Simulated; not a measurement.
**CH4Be (BeMeH) at B3LYP/STO-3G**

What is the electronic atomisation energy of CH4Be (BeMeH) at B3LYP/STO-3G? 

The calculation is run with an electronic-structure code.

53 further runs of the same task are left out: 1 that didn't finish, 52 set aside as unsound or not needed.

### 1 Starting point

CH4Be: 6 atoms, total charge 0, spin state singlet. As SMILES, `[H][Be][CH3]`. The shape comes from GFN2-xTB, which is rough for such elements, and wasn't checked as a minimum.

Bond lengths: Be1–C2 1.726 Å, C2–H3 1.092 Å, C2–H4 1.092 Å, C2–H5 1.092 Å, Be1–H6 1.281 Å. Angles: Be1–C2–H3 114.5°, Be1–C2–H4 114.2°, Be1–C2–H5 114.2°, C2–Be1–H6 179.6°, H3–C2–H4 104.2°, H3–C2–H5 104.3°, H4–C2–H5 104.2°.

### 2 A single-point energy at B3LYP/STO-3G

The input, molecule.yaml:

```yaml
crystal:
  periodic: [false, false, false]
  atoms:
    - {symbol: Be, position_ang: [-0.008130, 0.005930, -1.161750]}
    - {symbol: C, position_ang: [0.001650, 0.000210, 0.563950]}
    - {symbol: H, position_ang: [-0.430450, 0.891450, 1.022720]}
    - {symbol: H, position_ang: [0.998090, -0.072360, 1.005040]}
    - {symbol: H, position_ang: [-0.550560, -0.828180, 1.012550]}
    - {symbol: H, position_ang: [-0.010600, 0.002940, -2.442520]}
basis:
  gaussian:
    orbitals: STO-3G
hamiltonian:
  xc: {name: B3LYP}
accuracy: high
```

Run with:

```bash
$ dft run molecule.yaml --threads 1 --pin off --max-ram 2610MiB --events-out events.jsonl --progress --plain --runs-dir runs
```

Output:

```text
Warning: RAYON_NUM_THREADS=1 ignored (pool sized by the plan → 1); use --threads N
Functional definition: B3LYP
  name "B3LYP"
  parameter a0 = 0.2
  parameter ax = 0.72
  parameter ac = 0.81
  exchange = (1 - a0 - ax)*slater_x + ax*b88_x + a0*exact_x
  correlation = (1 - ac)*vwn_rpa_c + ac*lyp_c
230 factors; integrals over basis functions are off by at most 5.2e-8 eV
mean field evaluation 1: about -1484.9713 eV, gradient 6.1e0 eV
mean field evaluation 2: about -1485.0362 eV, gradient 4.3e0 eV
mean field evaluation 4: about -1485.0907 eV, gradient 7.1e-2 eV
mean field evaluation 8: about -1485.0422 eV, gradient 7.6e-5 eV
mean field -1485.04215535 eV, -54.5742926114 hartree, gradient 1.5e-8 eV, S^2 0.000000; 0 other end points of the search recorded, 0 dependent functions left out
reference -1485.04218615 eV, -54.5742937433 hartree; 7, 7 occupied and 7, 7 virtual orbitals, 230 factors
Total energy: -1485.04218615 eV, -54.5742937433 hartree
```

It took 0.89 s on 1 thread of Arm Neoverse V1, shared host.

### 3 The Be atom, same level

The input, run.yaml:

```yaml
crystal:
  periodic: [false, false, false]
  atoms:
    - {symbol: Be, position_ang: [0.000000, 0.000000, 0.000000]}
basis:
  gaussian:
    orbitals: STO-3G
hamiltonian:
  xc: {name: B3LYP}
accuracy: high
```

Run with:

```bash
$ dft run run.yaml --threads 1 --pin off --max-ram 2610MiB --events-out events.jsonl --progress --plain --runs-dir runs
```

Output:

```text
Warning: RAYON_NUM_THREADS=1 ignored (pool sized by the plan → 1); use --threads N
Functional definition: B3LYP
  name "B3LYP"
  parameter a0 = 0.2
  parameter ax = 0.72
  parameter ac = 0.81
  exchange = (1 - a0 - ax)*slater_x + ax*b88_x + a0*exact_x
  correlation = (1 - ac)*vwn_rpa_c + ac*lyp_c
15 factors; integrals over basis functions are off by at most 3.4e-8 eV
mean field evaluation 1: about -393.2321 eV, gradient 2.2e-9 eV
mean field evaluation 2: about -393.2321 eV, gradient 1.0e-8 eV
mean field -393.23212073 eV, -14.4510138947 hartree, gradient 0.0e0 eV, S^2 0.000000; 0 other end points of the search recorded, 0 dependent functions left out
reference -393.23214172 eV, -14.4510146657 hartree; 2, 2 occupied and 3, 3 virtual orbitals, 15 factors
Total energy: -393.23214172 eV, -14.4510146657 hartree
```

Run time: 0.14 s. Hardware: 1 thread of Arm Neoverse V1, shared host.

### 4 The C atom

The input, molecule.yaml:

```yaml
crystal:
  periodic: [false, false, false]
  atoms:
    - {symbol: C, position_ang: [0.000000, 0.000000, 0.000000]}
basis:
  gaussian: {orbitals: STO-3G}
accuracy: high
hamiltonian: {xc: {name: B3LYP}}
magnetization: {spin_polarized: true, initial_magnetization: 2}
```

Run the same way, it converges to -37.35240 Eh (log not shown).

### 5 The H atom

The input, molecule.yaml:

```yaml
crystal:
  periodic: [false, false, false]
  atoms:
    - {symbol: H, position_ang: [0.000000, 0.000000, 0.000000]}
basis:
  gaussian: {orbitals: STO-3G}
magnetization: {spin_polarized: true, initial_magnetization: 1}
hamiltonian: {xc: {name: B3LYP}}
accuracy: high
```

Run the same way, it converges to -0.46753 Eh (log not shown).

### 6 What came out

At B3LYP/STO-3G:

| quantity | value |
| --- | --- |
| molecule: total energy | -54.57429 Eh |
| Be atom: total energy | -14.45101 Eh |
| C atom: total energy | -37.35240 Eh |
| C atom: ⟨S²⟩ | 2.000 |
| H atom: total energy | -0.46753 Eh |
| H atom: ⟨S²⟩ | 0.750 |
| electronic atomisation energy | 24.511 eV |

**Reading.** Taking the molecule apart into free atoms costs 24.51 eV (2365 kJ/mol), before zero-point energy and without spin-orbit coupling. In a minimal basis such a difference can be off by several eV, whatever the method.
